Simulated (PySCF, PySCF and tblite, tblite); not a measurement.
# C5H8O4: a path driven as rotation about a bond, and NMR exchange

How fast is rotation about a bond in C5H8O4 (`COC(=O)/C=C(/O)OC`), and when do the exchanging lines merge?

Computed with tblite 0.8.0 (tight binding) and PySCF 2.14.0 (DFT, with response routines of our own); each step states its level. Atoms count from 0 throughout.

## 1. The starting structure

17 atoms, charge 0, multiplicity 1; geometry from: force field or distance geometry start.

Bonds of the start (Å): C0–H10 1.09, C0–H11 1.10, C0–H9 1.08, C0–O1 1.43, C2–C4 1.48, C2–O3 1.23, C4–C5 1.34, C4–H12 1.08, C5–O6 1.37, C5–O7 1.37, C8–H14 1.11, C8–H15 1.10, C8–H16 1.09, O1–C2 1.35, O6–H13 0.97, O7–C8 1.43.

## 2. GFN2-xTB relaxation, start minimum

What the job is given:

```
{"job": {"xc": "GFN2-xTB", "basis": "xTB", "kind": "relax"}, "charge": 0, "multiplicity": 1}
C      3.213100     0.312400    -0.858000
O      2.191600    -0.571600    -0.388800
C      1.003500     0.017600    -0.160300
O      0.733700     1.203500    -0.366500
C      0.065500    -1.018500     0.329300
C     -1.141600    -0.757000     0.842400
O     -1.909400    -1.794800     1.298800
O     -1.607200     0.516100     1.066000
C     -2.509600     0.887500     0.023600
H      4.123400    -0.257300    -0.983400
H      3.387300     1.109300    -0.130600
H      2.913100     0.731600    -1.824500
H      0.399800    -2.041300     0.249700
H     -2.599400    -1.366100     1.829600
H     -2.844600     1.925100     0.218700
H     -3.401800     0.245500     0.031700
H     -2.024400     0.870000    -0.954200
```

Started as:

```sh
OMP_NUM_THREADS=1 python ens_run.py task.json out
```

One launch serves the whole session.

Standard output:

```text
step      E/eV     max force
  0    -844.29380    2.252
  1    -844.36435    2.189
  2    -844.40240    0.360
  3    -844.41203    0.224
  4    -844.41975    0.184
  5    -844.42507    0.177
  6    -844.42823    0.121
  7    -844.42954    0.104
  8    -844.43056    0.097
  9    -844.43168    0.124
 10    -844.43289    0.112
 11    -844.43399    0.085
 12    -844.43531    0.109
 13    -844.43680    0.109
 14    -844.43826    0.101
 15    -844.43951    0.084
 16    -844.44057    0.075
 17    -844.44147    0.078
 18    -844.44221    0.071
 19    -844.44282    0.055
 20    -844.44339    0.054
 21    -844.44401    0.077
 22    -844.44477    0.088
 23    -844.44573    0.079
 24    -844.44691    0.074
 25    -844.44834    0.089
 26    -844.44993    0.107
 27    -844.45158    0.118
 28    -844.45338    0.106
 29    -844.45564    0.115
 30    -844.45839    0.110
 31    -844.46130    0.138
 32    -844.46441    0.170
 33    -844.46899    0.184
 34    -844.47461    0.220
 35    -844.46928    0.505
 36    -844.48749    0.286
 37    -844.49286    0.143
 38    -844.49962    0.162
 39    -844.50606    0.212
 40    -844.51090    0.184
 41    -844.51726    0.169
 42    -844.52260    0.188
 43    -844.52719    0.201
 44    -844.53407    0.202
 45    -844.54160    0.201
 46    -844.54889    0.236
 47    -844.55734    0.233
 48    -844.56710    0.223
 49    -844.55466    0.803
 50    -844.58183    0.292
 51    -844.58780    0.223
 52    -844.59738    0.184
 53    -844.60557    0.236
 54    -844.61499    0.190
 55    -844.61958    0.175
 56    -844.62373    0.132
 57    -844.62700    0.120
 58    -844.62987    0.100
 59    -844.63253    0.106
 60    -844.63490    0.105
 61    -844.63665    0.095
 62    -844.63797    0.106
 63    -844.63912    0.074
 64    -844.64014    0.067
 65    -844.64092    0.057
 66    -844.64147    0.049
 67    -844.64187    0.044
 68    -844.64229    0.056
 69    -844.64273    0.055
 70    -844.64321    0.069
 71    -844.64379    0.086
 72    -844.64468    0.096
 73    -844.64600    0.100
 74    -844.64743    0.099
 75    -844.64866    0.081
 76    -844.64977    0.077
 77    -844.65102    0.092
 78    -844.65267    0.091
 79    -844.65423    0.084
 80    -844.65525    0.070
 81    -844.65584    0.073
 82    -844.65617    0.070
 83    -844.65670    0.062
 84    -844.65715    0.038
 85    -844.65749    0.056
 86    -844.65786    0.049
 87    -844.65823    0.038
 88    -844.65853    0.038
 89    -844.65873    0.032
 90    -844.65889    0.032
 91    -844.65906    0.033
 92    -844.65929    0.043
 93    -844.65963    0.057
 94    -844.66011    0.052
 95    -844.66076    0.064
 96    -844.66162    0.077
 97    -844.66265    0.083
 98    -844.66274    0.164
 99    -844.66423    0.090
100    -844.66490    0.068
101    -844.66620    0.098
102    -844.66672    0.060
103    -844.66728    0.044
104    -844.66784    0.058
105    -844.66825    0.066
106    -844.66908    0.078
107    -844.67036    0.069
108    -844.67036    0.194
109    -844.67210    0.108
110    -844.67290    0.061
111    -844.67405    0.100
112    -844.67476    0.058
113    -844.67541    0.050
114    -844.67637    0.102
115    -844.67680    0.062
116    -844.67733    0.054
117    -844.67773    0.049
118    -844.67798    0.031
119    -844.67818    0.027
120    -844.67833    0.025
121    -844.67846    0.030
122    -844.67858    0.027
123    -844.67866    0.018
124    -844.67871    0.036
125    -844.67876    0.020
126    -844.67884    0.021
127    -844.67891    0.018
128    -844.67897    0.020
129    -844.67903    0.019
130    -844.67909    0.020
131    -844.67914    0.024
132    -844.67919    0.018
133    -844.67922    0.013
134    -844.67925    0.011
135    -844.67927    0.012
136    -844.67929    0.016
137    -844.67931    0.011
138    -844.67934    0.013
139    -844.67936    0.012
140    -844.67940    0.015
141    -844.67943    0.019
142    -844.67947    0.023
143    -844.67953    0.025
144    -844.67957    0.023
145    -844.67961    0.016
146    -844.67964    0.013
147    -844.67966    0.008
148    -844.67967    0.007
149    -844.67968    0.005
150    -844.67968    0.005
151    -844.67969    0.005
152    -844.67969    0.005
153    -844.67969    0.006
154    -844.67970    0.007
155    -844.67971    0.009
156    -844.67973    0.011
157    -844.67975    0.015
158    -844.67977    0.013
159    -844.67979    0.013
160    -844.67982    0.012
161    -844.67985    0.012
162    -844.67989    0.014
163    -844.67991    0.012
164    -844.67993    0.008
165    -844.67994    0.008
166    -844.67995    0.009
167    -844.67997    0.011
168    -844.67998    0.009
169    -844.67998    0.006
170    -844.67999    0.006
171    -844.67999    0.004
172    -844.68000    0.005
173    -844.68000    0.005
174    -844.68001    0.007
175    -844.68001    0.009
176    -844.68002    0.010
177    -844.68004    0.010
178    -844.68005    0.010
179    -844.68008    0.017
180    -844.68012    0.024
181    -844.68018    0.025
182    -844.68024    0.021
183    -844.68031    0.022
184    -844.68036    0.019
185    -844.68041    0.024
186    -844.68046    0.019
187    -844.68038    0.048
188    -844.68053    0.013
189    -844.68055    0.014
190    -844.68060    0.014
191    -844.68063    0.013
192    -844.68066    0.010
193    -844.68069    0.010
194    -844.68069    0.014
195    -844.68071    0.008
196    -844.68071    0.006
197    -844.68072    0.004
198    -844.68072    0.005
199    -844.68073    0.004
200    -844.68073    0.003
201    -844.68073    0.002
```

The energy fell by 0.387 eV, and the atoms moved 0.71 Å (root mean square).

## 3. Relaxed scan, rotation

What the job is given:

```
{"job": {"xc": "GFN2-xTB", "basis": "xTB", "coordinate": [["t", [4, 5, 6, 13], 0.5], ["t", [7, 5, 6, 13], 0.5]], "kind": "drive"}, "charge": 0, "multiplicity": 1}
C      2.917446     0.312520    -1.108569
O      1.958209    -0.556388    -0.532617
C      0.856370     0.038353    -0.023296
O      0.702756     1.241028    -0.063477
C      0.006480    -0.960681     0.592805
C     -1.268428    -0.893518     1.033855
O     -1.736740    -1.934359     1.746370
O     -2.231361     0.020920     0.868774
C     -2.138261     1.022024    -0.130813
H      3.763383    -0.310660    -1.387333
H      3.222077     1.075126    -0.388240
H      2.503617     0.810276    -1.988904
H      0.502973    -1.897894     0.789841
H     -2.666437    -1.772989     1.963382
H     -3.089060     1.550077    -0.095944
H     -1.999426     0.563076    -1.112519
H     -1.310596     1.705118     0.060109
```

Standard output:

```text
point  coordinate     E/eV
  0    -73.900     -844.66060
  1    -59.200     -844.60622
  2    -44.300     -844.52695
  3    -29.300     -844.44050
  4    -14.100     -844.36356
  5      1.200     -844.31198
  6     16.500     -844.30185
  7     31.800     -844.32842
  8     47.000     -844.38049
  9     62.000     -844.44061
 10     76.800     -844.49078
 11     91.500     -844.51756
```

The highest point is number 6, 8.3 kcal/mol above the first.

## 4. Nudged elastic band, leg 1

The job, as its differences from that of step 3:

```diff
@@ -1,2 +1,2 @@
-{"job": {"xc": "GFN2-xTB", "basis": "xTB", "coordinate": [["t", [4, 5, 6, 13], 0.5], ["t", [7, 5, 6, 13], 0.5]], "kind": "drive"}, "charge": 0, "multiplicity": 1}
+{"job": {"xc": "GFN2-xTB", "basis": "xTB", "kind": "neb"}, "charge": 0, "multiplicity": 1}
 C      2.917446     0.312520    -1.108569
```

Standard output:

```text
image   E - E0 / eV
  0       0.0000
  1       0.0555
  2       0.2385
  3       0.3803
  4       0.3109
  5       0.1913
  6       0.1590
```

The highest point is number 3, 8.8 kcal/mol above the first.

## 5. Saddle search, leg 1

What the job is given:

```
{"job": {"xc": "GFN2-xTB", "basis": "xTB", "kind": "saddle"}, "charge": 0, "multiplicity": 1}
C      2.858617     0.227527    -1.136662
O      1.873608    -0.584773    -0.521995
C      0.815110     0.076142    -0.005922
O      0.713619     1.280607    -0.077310
C     -0.060072    -0.866807     0.673798
C     -1.331016    -0.754936     1.108752
O     -1.823372    -1.714340     1.947946
O     -2.280150     0.143907     0.862175
C     -2.128441     1.119137    -0.150681
H      3.675889    -0.435118    -1.408435
H      3.200099     0.997874    -0.441764
H      2.449122     0.715063    -2.024303
H      0.441447    -1.787888     0.933161
H     -2.079228    -2.511408     1.472840
H     -3.078128     1.649342    -0.183706
H     -1.936368     0.638352    -1.114207
H     -1.310737     1.807318     0.066313
```

Standard output:

```text
step      E/eV     max force
  0    -844.30042   0.0452
  1    -844.30187   0.0964
  2    -844.30157   0.0252
  3    -844.30223   0.0455
  4    -844.30235   0.0091
  5    -844.30236   0.0068
  6    -844.30237   0.0000
lowest wavenumbers (cm-1): -456.2 42.3 66.2 87.5 138.8 147.0
```

Point group C1; 1 imaginary mode, 456i cm⁻¹, carried by H13. Steps downhill from it reached both ends.

## 6. Shieldings, start: BHandHLYP/pcSseg-1

What the job is given:

```
{"job": {"kind": "nmr", "xc": "BHandHLYP", "basis": "pcSseg-1", "pop": false}, "charge": 0, "multiplicity": 1}
C      2.917446     0.312520    -1.108569
O      1.958209    -0.556388    -0.532617
C      0.856370     0.038353    -0.023296
O      0.702756     1.241028    -0.063477
C      0.006480    -0.960681     0.592805
C     -1.268428    -0.893518     1.033855
O     -1.736740    -1.934359     1.746370
O     -2.231361     0.020920     0.868774
C     -2.138261     1.022024    -0.130813
H      3.763383    -0.310660    -1.387333
H      3.222077     1.075126    -0.388240
H      2.503617     0.810276    -1.988904
H      0.502973    -1.897894     0.789841
H     -2.666437    -1.772989     1.963382
H     -3.089060     1.550077    -0.095944
H     -1.999426     0.563076    -1.112519
H     -1.310596     1.705118     0.060109
```

Standard output:

```text
coarse grid: 14736 points
cycle   1  E = -495.6064339990  dE =  1.851e+00  |g| = 1.083e+00  |ddm| = 3.659e+00
cycle   2  E = -495.5127103300  dE =  9.372e-02  |g| = 1.338e+00  |ddm| = 1.593e+00
cycle   3  E = -495.8203747746  dE = -3.077e-01  |g| = 1.723e-01  |ddm| = 1.019e+00
cycle   4  E = -495.8249285824  dE = -4.554e-03  |g| = 8.281e-02  |ddm| = 1.650e-01
cycle   5  E = -495.8261520794  dE = -1.223e-03  |g| = 1.385e-02  |ddm| = 5.768e-02
cycle   6  E = -495.8261927988  dE = -4.072e-05  |g| = 4.742e-03  |ddm| = 1.525e-02
cycle   7  E = -495.8261985784  dE = -5.780e-06  |g| = 1.138e-03  |ddm| = 4.512e-03
final grid: 143848 points
cycle   8  E = -495.8987018082  dE = -2.251e-05  |g| = 3.808e-03  |ddm| = 1.414e-02
cycle   9  E = -495.8987018724  dE = -6.429e-08  |g| = 3.958e-03  |ddm| = 4.586e-03
cycle  10  E = -495.8987047791  dE = -2.907e-06  |g| = 5.637e-04  |ddm| = 2.592e-03
cycle  11  E = -495.8987048358  dE = -5.667e-08  |g| = 2.011e-04  |ddm| = 4.869e-04
cycle  12  E = -495.8987048440  dE = -8.214e-09  |g| = 8.858e-05  |ddm| = 2.212e-04
cycle  13  E = -495.8987048456  dE = -1.651e-09  |g| = 1.889e-05  |ddm| = 7.316e-05
cycle  14  E = -495.8987048458  dE = -1.343e-10  |g| = 7.038e-06  |ddm| = 3.429e-05
converged SCF energy = -495.8987048458

GIAO shielding tensors (ppm)
atom      isotropic    diamagn.    paramagn.     s11        s22        s33       span
  0 C      133.795     240.869    -107.074    106.180    118.889    176.317     70.137
  1 O      160.908     401.486    -240.578    -14.747    223.239    274.233    288.979
  2 C        7.990     250.430    -242.440    -92.117     37.921     78.167    170.284
  3 O      -80.219     406.698    -486.918   -351.352   -194.105    304.799    656.151
  4 C      111.561     256.270    -144.709     52.017    137.020    145.646     93.629
  5 C        7.843     247.982    -240.139    -92.190     33.904     81.814    174.004
  6 O      188.895     388.308    -199.413    133.425    167.383    265.878    132.453
  7 O      202.143     398.028    -195.886     70.964    241.751    293.713    222.749
  8 C      126.078     247.252    -121.174     98.816    102.302    177.116     78.300
  9 H       28.236      27.187       1.049     24.298     26.573     33.839      9.541
 10 H       27.868      28.182      -0.314     24.215     25.884     33.506      9.292
 11 H       28.157      28.871      -0.714     24.220     26.227     34.025      9.805
 12 H       27.115      32.221      -5.105     22.163     27.501     31.681      9.518
 13 H       27.400      30.376      -2.976     20.725     25.444     36.031     15.306
 14 H       27.914      29.059      -1.145     23.797     26.344     33.602      9.805
 15 H       28.308      31.862      -3.555     25.586     26.375     32.962      7.376
 16 H       25.541      31.419      -5.879     19.862     26.475     30.285     10.424
```

Wall time 14 s (1 thread of AMD EPYC 9R45, shared host); peak memory 0.86 GiB.

This run: HOMO -7.87 eV, LUMO 0.68 eV; dipole 1.80 D.

## 7. Shieldings, saddle of leg 1: BHandHLYP/pcSseg-1

What the job is given:

```
{"job": {"kind": "nmr", "xc": "BHandHLYP", "basis": "pcSseg-1", "pop": false}, "charge": 0, "multiplicity": 1}
C      2.864465     0.208437    -1.142120
O      1.885850    -0.581713    -0.488537
C      0.814064     0.086422    -0.008706
O      0.696189     1.284284    -0.135003
C     -0.054470    -0.846248     0.697186
C     -1.341644    -0.763956     1.091433
O     -1.837923    -1.731764     1.919208
O     -2.308278     0.108080     0.820519
C     -2.140716     1.137258    -0.134406
H      3.681658    -0.463914    -1.390380
H      3.209842     1.007924    -0.483084
H      2.450612     0.657560    -2.047980
H      0.460779    -1.747899     0.995580
H     -2.030466    -2.548185     1.446751
H     -3.100324     1.648953    -0.176898
H     -1.900174     0.713784    -1.113200
H     -1.349464     1.830977     0.149637
```

Standard output:

```text
coarse grid: 14736 points
cycle   1  E = -495.5857391155  dE =  1.843e+00  |g| = 1.103e+00  |ddm| = 3.638e+00
cycle   2  E = -495.4792849232  dE =  1.065e-01  |g| = 1.382e+00  |ddm| = 1.702e+00
cycle   3  E = -495.8071456496  dE = -3.279e-01  |g| = 1.788e-01  |ddm| = 1.093e+00
cycle   4  E = -495.8120732534  dE = -4.928e-03  |g| = 8.537e-02  |ddm| = 1.674e-01
cycle   5  E = -495.8133835640  dE = -1.310e-03  |g| = 1.375e-02  |ddm| = 5.934e-02
cycle   6  E = -495.8134251062  dE = -4.154e-05  |g| = 4.791e-03  |ddm| = 1.499e-02
cycle   7  E = -495.8134309478  dE = -5.842e-06  |g| = 1.216e-03  |ddm| = 4.596e-03
final grid: 143848 points
cycle   8  E = -495.8861541668  dE = -2.220e-05  |g| = 3.861e-03  |ddm| = 1.423e-02
cycle   9  E = -495.8861541800  dE = -1.312e-08  |g| = 3.999e-03  |ddm| = 4.532e-03
cycle  10  E = -495.8861571601  dE = -2.980e-06  |g| = 5.576e-04  |ddm| = 2.560e-03
cycle  11  E = -495.8861572172  dE = -5.709e-08  |g| = 1.755e-04  |ddm| = 5.059e-04
cycle  12  E = -495.8861572240  dE = -6.754e-09  |g| = 8.585e-05  |ddm| = 2.108e-04
cycle  13  E = -495.8861572255  dE = -1.522e-09  |g| = 2.000e-05  |ddm| = 7.073e-05
cycle  14  E = -495.8861572256  dE = -1.261e-10  |g| = 8.131e-06  |ddm| = 3.347e-05
converged SCF energy = -495.8861572256

GIAO shielding tensors (ppm)
atom      isotropic    diamagn.    paramagn.     s11        s22        s33       span
  0 C      133.636     241.081    -107.444    105.886    118.653    176.370     70.483
  1 O      158.621     402.176    -243.555    -20.214    224.495    271.582    291.796
  2 C        8.882     251.138    -242.256    -93.285     41.899     78.032    171.317
  3 O      -93.585     406.636    -500.221   -376.595   -208.223    304.063    680.659
  4 C      100.492     257.616    -157.124     34.737    122.689    144.050    109.313
  5 C        7.297     245.891    -238.594   -100.466     46.456     75.900    176.365
  6 O      222.114     389.804    -167.690    180.267    204.290    281.784    101.517
  7 O      182.979     394.889    -211.911     27.938    241.041    279.956    252.018
  8 C      126.603     247.055    -120.452    101.474    104.920    173.415     71.941
  9 H       28.233      27.384       0.849     24.308     26.600     33.792      9.484
 10 H       27.882      28.231      -0.348     24.266     25.851     33.530      9.264
 11 H       28.159      29.009      -0.850     24.242     26.245     33.990      9.748
 12 H       26.948      33.018      -6.070     22.216     26.667     31.960      9.743
 13 H       28.277      30.976      -2.699     21.372     24.138     39.322     17.949
 14 H       27.817      28.642      -0.825     23.686     26.422     33.343      9.657
 15 H       28.351      32.208      -3.857     25.517     26.887     32.650      7.133
 16 H       25.952      31.337      -5.385     20.636     26.723     30.497      9.861
```

Wall time 19 s (1 thread of AMD EPYC 9R45, shared host); peak memory 0.79 GiB.

Key values: HOMO -8.14 eV, LUMO 0.34 eV; dipole 2.56 D.

The fields below are evaluated on a grid from the run's orbitals.

Frontier orbitals at BHandHLYP/pcSseg-1, with the share of their density that lies nearest to each atom:

```csv
orbital,energy (eV),lies on
HOMO,-8.14,C4 41 %; C5 16 %; O7 15 %
LUMO,0.34,C5 29 %; C2 21 %; O3 12 %
```

ELF in a plane through or near 9 of the atoms.

Ten even steps from '0' (0.00) to '9' (1.00):
```
0000000000000000000000000000
0000000000000000000000000000
0000000000000000000000000000
0000000000000000001651000000
0000000000000001115998000000
0000000000122005857999100000
0000000000466305966997000000
0000001210687712722300000000
0000015650167610158764000000
0000025341144410054497100000
0002677257761974458764000000
0004998457766924662100000000
0001794038832632638775100000
0000010016507997056486100000
0000000001008997058763000000
0000000000007992034410000000
0000000000000220001000000000
0000000000000000000000000000
0000000000000000000000000000
0000000000000000000000000000
```
The map spans 13.0 Å across and 10.0 Å up, centred on the molecule. Atoms in the plane (x, y in Å): C0 (-3.1, 0.0), C2 (-0.8, -0.1), C4 (0.3, -1.0), C5 (1.7, -0.8), O6 (2.5, -1.9), O7 (2.4, 0.3), C8 (1.9, 1.5), H12 (0.0, -2.1), H14 (2.7, 2.2).

log10 of the density (e/Å³) in the same plane.

Values, 10 rows by 14 columns:
```
-4.0 -4.0 -4.0 -4.0 -4.0 -4.0 -4.0 -4.0 -4.0 -4.0 -4.0 -4.0 -4.0 -4.0
-4.0 -4.0 -4.0 -4.0 -4.0 -4.0 -4.0 -4.0 -3.4 -3.0 -3.1 -4.0 -4.0 -4.0
-4.0 -4.0 -4.0 -3.7 -3.6 -3.1 -2.7 -2.4 -1.5 -1.1 -1.2 -2.8 -4.0 -4.0
-4.0 -4.0 -3.1 -2.1 -1.9 -1.2 -0.7 -1.2  0.1  0.2 -0.5 -2.4 -4.0 -4.0
-4.0 -3.3 -1.9 -0.4 -0.3 -0.6  0.3 -0.8 -0.7  0.4 -0.3 -2.1 -4.0 -4.0
-4.0 -2.8 -1.2  0.1  0.1  0.4  0.8  0.0 -0.1  0.4 -0.3 -2.1 -4.0 -4.0
-4.0 -3.1 -1.7 -1.1 -0.7  0.0 -0.5  0.7  0.1  0.3 -0.3 -2.0 -4.0 -4.0
-4.0 -4.0 -3.3 -2.9 -2.3 -1.8 -1.0 -0.2 -1.1  0.3 -0.1 -2.0 -4.0 -4.0
-4.0 -4.0 -4.0 -4.0 -4.0 -3.7 -2.5 -2.1 -2.3 -1.5 -1.8 -3.4 -4.0 -4.0
-4.0 -4.0 -4.0 -4.0 -4.0 -4.0 -4.0 -4.0 -4.0 -4.0 -4.0 -4.0 -4.0 -4.0
```
The map spans 13.0 Å across and 10.0 Å up, centred on the molecule. Atoms in the plane (x, y in Å): C0 (-3.1, 0.0), C2 (-0.8, -0.1), C4 (0.3, -1.0), C5 (1.7, -0.8), O6 (2.5, -1.9), O7 (2.4, 0.3), C8 (1.9, 1.5), H12 (0.0, -2.1), H14 (2.7, 2.2).

On the surface of density 0.002 e/bohr³ the electrostatic potential runs from -1.56 V near O3 to 2.57 V near H13.

[end of part 1 of 2]
